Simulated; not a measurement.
# Cu3Hg: one candidate structure, part 3 of 3

Where does Cu3Hg go from the start given, A15 type (Pm-3n, No. 223)?

DFT PBE, scalar-relativistic, plane waves, PAW. The steps go on from the part before.

### Step 4. Full relaxation

input.yaml

```yaml
crystal:
  lattice:
    - [4.899911822, 0.0, 0.0]
    - [0.0, 4.899911822, 0.0]
    - [0.0, 0.0, 4.899911822]
  atoms:
    - { symbol: Cu, position: [0.0, 0.5, 0.25] }
    - { symbol: Cu, position: [0.0, 0.5, 0.75] }
    - { symbol: Cu, position: [0.25, 0.0, 0.5] }
    - { symbol: Cu, position: [0.75, 0.0, 0.5] }
    - { symbol: Cu, position: [0.5, 0.75, 0.0] }
    - { symbol: Cu, position: [0.5, 0.25, 0.0] }
    - { symbol: Hg, position: [0.0, 0.0, 0.0] }
    - { symbol: Hg, position: [0.5, 0.5, 0.5] }
basis:
  ecutwfc: 420
kpoints:
  mp_grid: { grid: [8, 8, 8] }
hamiltonian:
  xc: pbe
scf:
  occupations: { method: gaussian, width: 0.1 }
output:
  forces: true
  stress: true
  eigenvalues: true
relax:
  adjacent_minimum: "off"
  f_tol: 0.01
  max_steps: 80
  cell: { stress_tol: 0.05 }
```

Launch:

```console
$ dft run input.yaml --threads 1 --pin off --max-ram 2560MiB --backend cpu --events-out ev --progress --plain --runs-dir out
```

Log:

```text
Warning: RAYON_NUM_THREADS=1 ignored (pool sized by the plan → 1); use --threads N
Engine: dft, aarch64-unknown-linux-gnu
Pseudopotentials: kind: paw
Pseudopotential: Cu, paw, valence charge 19, recommended cutoff 420 eV (normal), Cu.paw
Pseudopotential: Hg, paw, valence charge 20, recommended cutoff 420 eV (normal), Hg.paw
Functional definition: PBE
  parameter kappa = 0.804
  parameter beta = 0.06672455060314922
  exchange = pbe_x(kappa = kappa, mu = beta*pi^2/3)
  correlation = pbe_c(beta = beta)
Crystal: 8 atoms, lattice volume = 117.643 Å³
Basis set: ecut = 420 eV, 2325 PW (Γ), exchange–correlation on 72×72×72 points (8 copies of the dense FFT grid, shifted against one another)
Bands: 93, of which v1, the nominal top of the filled ones, is band 77 counted from 1 (76 counted from 0)
Symmetry: 48 space group operations
Space group: Pm-3n (ITA 223), of the structure as read, at distance tolerance 4.9e-5 Å
k-points: 35 of 512
Non-local potential: Cu, projectors of the file, l = 0: 3, l = 1: 2, l = 2: 3, l = 3: 1
Non-local potential: Hg, projectors of the file, l = 0: 3, l = 1: 2, l = 2: 2, l = 3: 1
PAW form: soft (Blöchl's): semilocal exchange-correlation on the pseudo side does not see the compensation charge
PAW one-centre angular grid: Cu, 590 points (default); XC on 64 Gauss nodes
PAW one-centre angular grid: Hg, 590 points (default); XC on 64 Gauss nodes
Initial density: superposition of atomic densities (neutral atoms: chi_scale 0, normalization atom), corrected by the library's trained network
Initial wavefunctions: pseudopotential atomic-orbital guess
Functional: x = pbe(κ = 0.804, μ = 0.2195149727645171), c = pbe(β = 0.06672455060314922)
SCF iter   1: F=—  HF=-67376.312758 eV  |F-HF|=—  |Δ(HF+E_count)|=         —  Δρ=3.24e-3  dr2=7.85e-3  ethr=1.77e-3  ⟨swp⟩=5.2  Hψ=10174  notcnv=0  defer=141
preconditioner: auto → Kerker (q_TF=auto, 2.854 Å⁻¹)  [metal: Δε(μ)=0.005 eV  Ē_g=10.328 eV  σ=0.100 eV  W_gap=0.03  n_scr=32 (ndim 8)  ℏωp=32.5 eV  f_vac=0.000  D(μ)=4.06/eV (n_scr^D=26)]
SCF iter   2: F=—  HF=-67376.313548 eV  |F-HF|=—  |Δ(HF+E_count)|=   7.89e-4  Δρ=1.03e-3  dr2=7.92e-4  ethr=5.10e-6  ⟨swp⟩=2.0  Hψ=5481  notcnv=0  defer=160
SCF iter   3: F=—  HF=-67376.313521 eV  |F-HF|=—  |Δ(HF+E_count)|=   2.64e-5  Δρ=6.43e-4  dr2=3.42e-4  ethr=5.14e-7  ⟨swp⟩=2.8  Hψ=5383  notcnv=0  defer=160
SCF iter   4: F=—  HF=-67376.313502 eV  |F-HF|=—  |Δ(HF+E_count)|=   1.96e-5  Δρ=1.41e-4  dr2=1.79e-5  ethr=2.22e-7  ⟨swp⟩=2.2  Hψ=3822  notcnv=0  defer=160
SCF iter   5: F=—  HF=-67376.313583 eV  |F-HF|=—  |Δ(HF+E_count)|=   8.14e-5  Δρ=5.66e-5  dr2=3.40e-6  ethr=1.16e-8  ⟨swp⟩=2.0  Hψ=4131  notcnv=0  defer=160
SCF iter   6: F=—  HF=-67376.313583 eV  |F-HF|=—  |Δ(HF+E_count)|=   3.91e-7  Δρ=1.05e-5  dr2=1.61e-7  ethr=2.21e-9  ⟨swp⟩=2.1  Hψ=3993  notcnv=0  defer=160
SCF iter   7: F=-67376.313583 eV  HF=-67376.313583 eV  |F-HF|=3.34e-8  |Δ(HF+E_count)|=   3.97e-8  Δρ=5.29e-6  dr2=5.40e-8  ethr=6.49e-11  ⟨swp⟩=8.7  Hψ=13343  notcnv=0
SCF 1 converged in 7 iterations: F = -67376.313583 eV  dr2 = 5.40e-8
relax step   1: F+E_penalty+E_count = -67376.31358262 eV  Δ(F+E_penalty+E_count) = +0.000e0 eV  max|allowed force component| = 8.312e-18 eV/Å  Δτ_max = 0.0000 Å  P = -0.171 GPa  Ω = 117.643 Å³  (7 SCF iters, dr2 threshold 1.00e-7 eV, accepted)
Crystal: 8 atoms, lattice volume = 117.464 Å³
Basis set: ecut = 420 eV, 2301 PW (Γ), exchange–correlation on 72×72×72 points (8 copies of the dense FFT grid, shifted against one another)
Initial density: handed on by an earlier stage of this run
Initial wavefunctions: those handed on with the density
iter 1 solved again at ethr=6.53e-8 eV; its pass at ethr=3.10e-3 eV (dr2=1.01e-4 eV) is discarded
SCF iter   1: F=—  HF=-67376.313761 eV  |F-HF|=—  |Δ(HF+E_count)|=         —  Δρ=3.76e-4  dr2=1.12e-4  ethr=6.53e-8  ⟨swp⟩=2.3  Hψ=11389  notcnv=0
preconditioner: auto → Kerker (q_TF=auto, 2.854 Å⁻¹)  [metal: Δε(μ)=0.003 eV  Ē_g=10.332 eV  σ=0.100 eV  W_gap=0.02  n_scr=32 (ndim 8)  ℏωp=32.5 eV  f_vac=0.000  D(μ)=4.09/eV (n_scr^D=26)]
SCF iter   2: F=—  HF=-67376.313754 eV  |F-HF|=—  |Δ(HF+E_count)|=   6.70e-6  Δρ=8.70e-5  dr2=9.33e-6  ethr=6.53e-8  ⟨swp⟩=2.0  Hψ=4207  notcnv=0
SCF iter   3: F=—  HF=-67376.313790 eV  |F-HF|=—  |Δ(HF+E_count)|=   3.62e-5  Δρ=6.06e-5  dr2=4.08e-6  ethr=6.06e-9  ⟨swp⟩=2.2  Hψ=4815  notcnv=0
SCF iter   4: F=—  HF=-67376.313789 eV  |F-HF|=—  |Δ(HF+E_count)|=   7.21e-7  Δρ=1.55e-5  dr2=1.77e-7  ethr=2.65e-9  ⟨swp⟩=2.0  Hψ=4160  notcnv=0
iter 5 did not close the SCF: its close was put off for the readings that it lacked (scf_convergence_deferred on its scf_iter line)
SCF iter   5: F=-67376.313790 eV  HF=-67376.313790 eV  |F-HF|=9.78e-9  |Δ(HF+E_count)|=   1.25e-7  Δρ=3.41e-6  dr2=2.06e-8  ethr=1.15e-10  ⟨swp⟩=2.0  Hψ=4693  notcnv=0
SCF iter   6: F=-67376.313790 eV  HF=-67376.313790 eV  |F-HF|=1.72e-9  |Δ(HF+E_count)|=  1.46e-10  Δρ=1.06e-6  dr2=2.23e-9  ethr=1.34e-11  ⟨swp⟩=2.0  Hψ=8924  notcnv=0
SCF 2 converged in 6 iterations: F = -67376.313790 eV  dr2 = 2.23e-9
relax step   2: F+E_penalty+E_count = -67376.31378961 eV  Δ(F+E_penalty+E_count) = -2.070e-4 eV  max|allowed force component| = 2.255e-17 eV/Å  Δτ_max = 0.0000 Å  P = -0.009 GPa  Ω = 117.464 Å³  energy of the carried Pulay correction = +1.066e-4 eV  (6 SCF iters, dr2 threshold 7.27e-8 eV, accepted)
Initial wavefunctions: pseudopotential atomic-orbital guess (no wavefunctions were taken with the density)
iter 1 solved again at ethr=1.36e-8 eV; its pass at ethr=3.10e-3 eV (dr2=2.09e-5 eV) is discarded
SCF iter   1: F=—  HF=-67376.313613 eV  |F-HF|=—  |Δ(HF+E_count)|=         —  Δρ=4.44e-6  dr2=5.46e-9  ethr=1.36e-8  ⟨swp⟩=3.0  Hψ=19536  notcnv=0
preconditioner: auto → Kerker (q_TF=auto, 2.854 Å⁻¹)  [metal: Δε(μ)=0.003 eV  Ē_g=10.334 eV  σ=0.100 eV  W_gap=0.02  n_scr=32 (ndim 8)  ℏωp=32.5 eV  f_vac=0.000  D(μ)=4.09/eV (n_scr^D=26)]
SCF iter   2: F=—  HF=-67376.313674 eV  |F-HF|=—  |Δ(HF+E_count)|=   6.04e-5  Δρ=4.49e-6  dr2=1.38e-8  ethr=3.55e-12  ⟨swp⟩=2.2  Hψ=5988  notcnv=0
SCF iter   3: F=—  HF=-67376.313674 eV  |F-HF|=—  |Δ(HF+E_count)|=  4.37e-10  Δρ=1.44e-6  dr2=1.55e-9  ethr=3.55e-12  ⟨swp⟩=2.0  Hψ=4385  notcnv=0
SCF iter   4: F=—  HF=-67376.313674 eV  |F-HF|=—  |Δ(HF+E_count)|=  7.42e-10  Δρ=2.26e-7  dr2=6.54e-11  ethr=1.01e-12  ⟨swp⟩=2.0  Hψ=4468  notcnv=0
iter 5 did not close the SCF: its close was put off for the readings that it lacked (scf_convergence_deferred on its scf_iter line)
SCF iter   5: F=-67376.313674 eV  HF=-67376.313674 eV  |F-HF|=7.28e-11  |Δ(HF+E_count)|=  5.82e-11  Δρ=1.19e-7  dr2=2.90e-11  ethr=1.00e-12  ⟨swp⟩=1.0  Hψ=3255  notcnv=0
SCF iter   6: F=-67376.313674 eV  HF=-67376.313674 eV  |F-HF|=1.46e-11  |Δ(HF+E_count)|=  1.46e-11  Δρ=4.38e-8  dr2=3.33e-12  ethr=1.00e-12  ⟨swp⟩=2.0  Hψ=9093  notcnv=0
SCF 3 converged in 6 iterations: F = -67376.313674 eV  dr2 = 3.33e-12
relax step   3: F+E_penalty+E_count = -67376.31367373 eV  Δ(F+E_penalty+E_count) = +1.159e-4 eV  max|allowed force component| = 2.277e-17 eV/Å  Δτ_max = 0.0000 Å  P = -0.007 GPa  Ω = 117.464 Å³  stress off target by 7.34e-3 GPa  SCF on the basis re-selected at this cell (its energy is not comparable with the rows above)  (6 SCF iters)
basis re-selected at this cell: Δ(F+E_penalty+E_count) = +1.159e-4 eV, ΔP = +0.001 GPa vs the last step (what re-selecting the basis moved, of the pressure what is left beyond the Pulay correction that the steps carried, after the strain that the cell walked since its last selection, with what the two solves' SCF thresholds leave and, on support functions, any second-order correction that the steps lacked; it is no measure of the basis error at this ecutwfc). This SCF's stress stands 7.34e-3 GPa from its target on what of the cell is left free (relax.cell.stress_tol is 5.00e-2 GPa) and its largest allowed force component is 2.28e-17 eV/Å (relax.f_tol is 1.00e-2 eV/Å): within both
SCF converged after 6 iterations
Free energy (F): -67376.313674 eV
Harris-Foulkes:  -67376.313674 eV  (|F-HF|=1.46e-11)
Internal energy: -67376.293225 eV  (E = F + TS)
E sigma→0 (E₀):  -67376.303449 eV
Entropy (-TS):   -0.020449 eV (-2.556 meV/atom)
Fermi energy:    16.300097 eV
--- Per-component energies (eV) ---
  E_band       = -2938.216655
  E_kinetic    = 3005.090942
  E_local      = -30201.660327  (includes V_loc(G=0)·N_el)
  E_nonlocal   = 2508.453939
  E_hartree    = 13299.851633
  E_xc         = -974.738791
  E_vxc        = -1213.572575  (∫ρ·V_xc dr)
  E_paw        = -29888.736785  (= ΣΔE_a)
  E_vpaw       = -3636.235723  (= ΣTr[D̂ρ^β])
  E_aug_tail   = 0.003852  (compensation charges beyond the density's cutoff)
  E_ewald      = -25124.557688
  E_smearing   = -0.020449  (= −TS)
  E_closure    = 0.000000  (closes the sum)
  Σ components = -67376.313674   (vs F -67376.313674, Δ=0.00e0)
--- Forces (eV/Å), atoms counted from 1 ---
  atom   1  Cu    -0.00000000    -0.00000000    -0.00000000
  atom   2  Cu     0.00000000     0.00000000     0.00000000
  atom   3  Cu    -0.00000000    -0.00000000     0.00000000
  atom   4  Cu     0.00000000     0.00000000    -0.00000000
  atom   5  Cu    -0.00000000    -0.00000000     0.00000000
  atom   6  Cu     0.00000000     0.00000000    -0.00000000
  atom   7  Hg    -0.00000000     0.00000000     0.00000000
  atom   8  Hg     0.00000000    -0.00000000    -0.00000000
  max |Σ_I F_I| component: 2.89e-18 eV/Å
--- Stress (GPa, compression-positive) ---
       -0.007344      -0.000000       0.000000
        0.000000      -0.007344      -0.000000
        0.000000      -0.000000      -0.007344
  P = ⅓ Tr σ = -0.0073 GPa (-0.073 kbar)
--- Band table (eV; the first three rows and the last of 35) ---
  k-point 0: bands = ["-99.1611", "-99.1611", "-96.1488", "-96.1477", "-96.1477", "-96.1396", "-96.1396", "-96.1396", "-53.6057", "-53.6057", "-53.6017", "-53.5229", "-53.5229", "-53.5229", "-53.5138", "-53.5138", "-53.5138", "-53.5114", "-53.5114", "-53.5114", "-53.5109", "-53.5109", "-53.5109", "-53.5082", "-53.5082", "-53.5082", "-47.5877", "-47.5877", "-47.5877", "-47.5874", "-47.5874", "-47.5874", "6.6807", "8.2410", "8.2410", "8.6160", "8.6160", "8.6160", "8.6772", "8.6772", "9.0016", "9.0016", "9.0016", "10.5917", "12.5028", "12.5028", "12.5028", "12.5384", "12.5384", "12.5893", "12.8300", "12.8300", "12.8300", "13.1100", "13.1100", "13.1100", "13.1408", "13.5942", "13.5942", "13.6485", "13.6485", "13.6485", "13.9800", "13.9800", "13.9800", "14.2159", "14.2159", "14.3638", "14.3638", "14.3638", "14.3954", "14.3954", "14.3954", "15.6339", "15.6339", "15.6339", "15.8447", "16.7545", "16.7545", "21.2910", "21.2910", "21.2910", "21.3277", "21.4568", "21.4568", "22.3513", "22.3513", "22.3513", "23.2813", "23.2813", "23.2813", "26.1891", "28.0000"]
  k-point 1: bands = ["-99.1611", "-99.1611", "-96.1486", "-96.1477", "-96.1474", "-96.1399", "-96.1396", "-96.1396", "-53.6056", "-53.6042", "-53.5998", "-53.5227", "-53.5227", "-53.5225", "-53.5161", "-53.5139", "-53.5139", "-53.5130", "-53.5116", "-53.5116", "-53.5108", "-53.5106", "-53.5106", "-53.5083", "-53.5083", "-53.5083", "-47.5877", "-47.5876", "-47.5876", "-47.5874", "-47.5874", "-47.5874", "6.7873", "8.2542", "8.2647", "8.6156", "8.6156", "8.6286", "8.6683", "8.6771", "8.9688", "8.9688", "8.9842", "10.4717", "12.3303", "12.4779", "12.5328", "12.5328", "12.6261", "12.6563", "12.8448", "12.8448", "12.8485", "12.9948", "13.1222", "13.1222", "13.1705", "13.5878", "13.6218", "13.6439", "13.6784", "13.6784", "13.9896", "13.9896", "14.0158", "14.1926", "14.1969", "14.3632", "14.3632", "14.3765", "14.3848", "14.3848", "14.4053", "14.9748", "15.6972", "15.6972", "16.0639", "16.7512", "17.6365", "19.7750", "20.5511", "20.6475", "20.6475", "21.4735", "22.2440", "22.2440", "23.1929", "23.3593", "23.5197", "24.2585", "24.2585", "25.5924", "27.0898"]
  k-point 2: bands = ["-99.1611", "-99.1611", "-96.1484", "-96.1478", "-96.1467", "-96.1408", "-96.1396", "-96.1396", "-53.6054", "-53.6037", "-53.5907", "-53.5258", "-53.5224", "-53.5224", "-53.5213", "-53.5144", "-53.5141", "-53.5141", "-53.5118", "-53.5118", "-53.5105", "-53.5102", "-53.5102", "-53.5087", "-53.5087", "-53.5086", "-47.5877", "-47.5876", "-47.5876", "-47.5875", "-47.5874", "-47.5874", "7.0989", "8.2826", "8.3285", "8.6171", "8.6171", "8.6388", "8.6650", "8.6800", "8.8900", "8.8900", "8.9362", "10.0508", "12.0604", "12.3068", "12.6045", "12.6045", "12.7757", "12.8405", "12.8405", "12.8429", "12.8877", "12.9016", "13.2073", "13.2073", "13.2522", "13.5658", "13.6240", "13.6394", "13.6930", "13.6930", "14.0209", "14.0209", "14.0725", "14.1433", "14.1563", "14.3425", "14.3425", "14.4004", "14.4190", "14.4190", "14.4220", "14.4399", "15.8901", "15.8901", "16.0970", "16.7015", "18.6327", "18.9199", "19.5207", "19.5207", "19.9769", "21.7076", "22.5028", "22.5028", "23.5942", "24.4881", "25.2506", "25.2945", "25.7781", "25.7781", "25.8758"]
  k-point 34: bands = ["-99.1611", "-99.1611", "-96.1439", "-96.1439", "-96.1439", "-96.1439", "-96.1439", "-96.1439", "-53.5586", "-53.5586", "-53.5586", "-53.5586", "-53.5586", "-53.5586", "-53.5192", "-53.5192", "-53.5135", "-53.5135", "-53.5135", "-53.5135", "-53.5135", "-53.5135", "-53.5110", "-53.5110", "-53.5110", "-53.5110", "-47.5877", "-47.5877", "-47.5877", "-47.5877", "-47.5877", "-47.5877", "8.5161", "8.5161", "8.5161", "8.5161", "8.5161", "8.5161", "8.6860", "8.6860", "8.6860", "8.6860", "10.1109", "10.1109", "12.2952", "12.2952", "12.2952", "12.2952", "12.2952", "12.2952", "13.1893", "13.1893", "13.1893", "13.1893", "13.1893", "13.1893", "13.6205", "13.6205", "13.6205", "13.6205", "13.6205", "13.6205", "13.9081", "13.9081", "13.9081", "13.9081", "14.1018", "14.1018", "14.1018", "14.1018", "14.1018", "14.1018", "14.7771", "14.7771", "14.7771", "14.7771", "14.7771", "14.7771", "14.7888", "14.7888", "25.9651", "25.9651", "25.9651", "25.9651", "25.9651", "25.9651", "26.1656", "26.1656", "26.7588", "26.7588", "26.7588", "26.7588", "26.7588"]
--- Relaxed structure (2 steps of the walk, 2 accepted, 1 SCFs on fresh bases) ---
  F+E_penalty+E_count = -67376.31367373 eV   max|allowed force component| = 2.277e-17 eV/Å   (the final SCF, on the basis selected at the relaxed cell)
  cell:  # Å, volume = 117.4635 Å³
    - [4.897423948306337, -8.024708101613482e-35, 0.0]
    - [-4.81482486096809e-35, 4.897423948306337, 1.2037062152420224e-35]
    - [0.0, 1.2037062152420224e-35, 4.897423948306337]
  atoms:
    - { symbol: Cu, position: [3.6720865293535646e-36, 0.5, 0.25] }
    - { symbol: Cu, position: [5.309811531992087e-36, 0.5, 0.75] }
    - { symbol: Cu, position: [0.25, 3.275450005277047e-36, 0.5] }
    - { symbol: Cu, position: [0.75, 1.3101800021108186e-35, 0.5] }
    - { symbol: Cu, position: [0.5, 0.75, -5.117890633245389e-37] }
    - { symbol: Cu, position: [0.5, 0.25, -5.117890633245387e-37] }
    - { symbol: Hg, position: [2.8532240280343023e-36, -1.6377250026385232e-36, -5.117890633245386e-37] }
    - { symbol: Hg, position: [0.5, 0.5, 0.5] }
```

Wall time 79 s (1 thread of Arm Neoverse V1, shared host); peak memory 0.58 GiB.

The steps of the relaxation:

| step | energy from step 1 (eV/cell) | largest force component (eV/Å) | pressure (GPa) | volume (Å³) |
| --- | --- | --- | --- | --- |
| 1 | 0.0000 | 0.0000 | -0.17 | 117.64 |
| 2 | -0.0002 | 0.0000 | -0.01 | 117.46 |
| 3 | -0.0001 | 0.0000 | -0.01 | 117.46 |

Step 1 is the start. Step 3 repeats the geometry before it on a plane-wave basis chosen anew for that cell, so its energy need not be comparable with the rows above.

|  | before | after | change |
| --- | --- | --- | --- |
| a (Å) | 4.900 | 4.897 | -0.1 % |
| b (Å) | 4.900 | 4.897 | -0.1 % |
| c (Å) | 4.900 | 4.897 | -0.1 % |
| volume (Å³/atom) | 14.71 | 14.68 | -0.2 % |
| shortest distance (Å) | 2.450 | 2.449 | -0.1 % |
| space group (0.01 Å) | Pm-3n | Pm-3n | same |

Forces and stress were held to the start's 48 operations: a distortion of lower symmetry was not tested.

### Step 5. Results

The summary covers parts 1 to 3. Changes of volume or cell count from the first structure of part 1.

Formation energies count from the elements, computed with the same settings in runs not shown here.

| quantity | value |
| --- | --- |
| cell | a = 4.897 Å, b = 4.897 Å, c = 4.897 Å, α = 90.00°, β = 90.00°, γ = 90.00° |
| space group | Pm-3n (No. 223) |
| volume | 14.68 Å³/atom |
| gap on the mesh | none (metal) |
| formation energy from the elements | +0.204 eV/atom |

What this shows: The space group stayed Pm-3n, and from the first guess the volume went from 16.43 to 14.68 Å³/atom. The formation energy of +0.20 eV/atom is positive, so the elements lie lower than this structure; another structure of the compound can lie lower. The runs treat Hg without spin-orbit coupling.
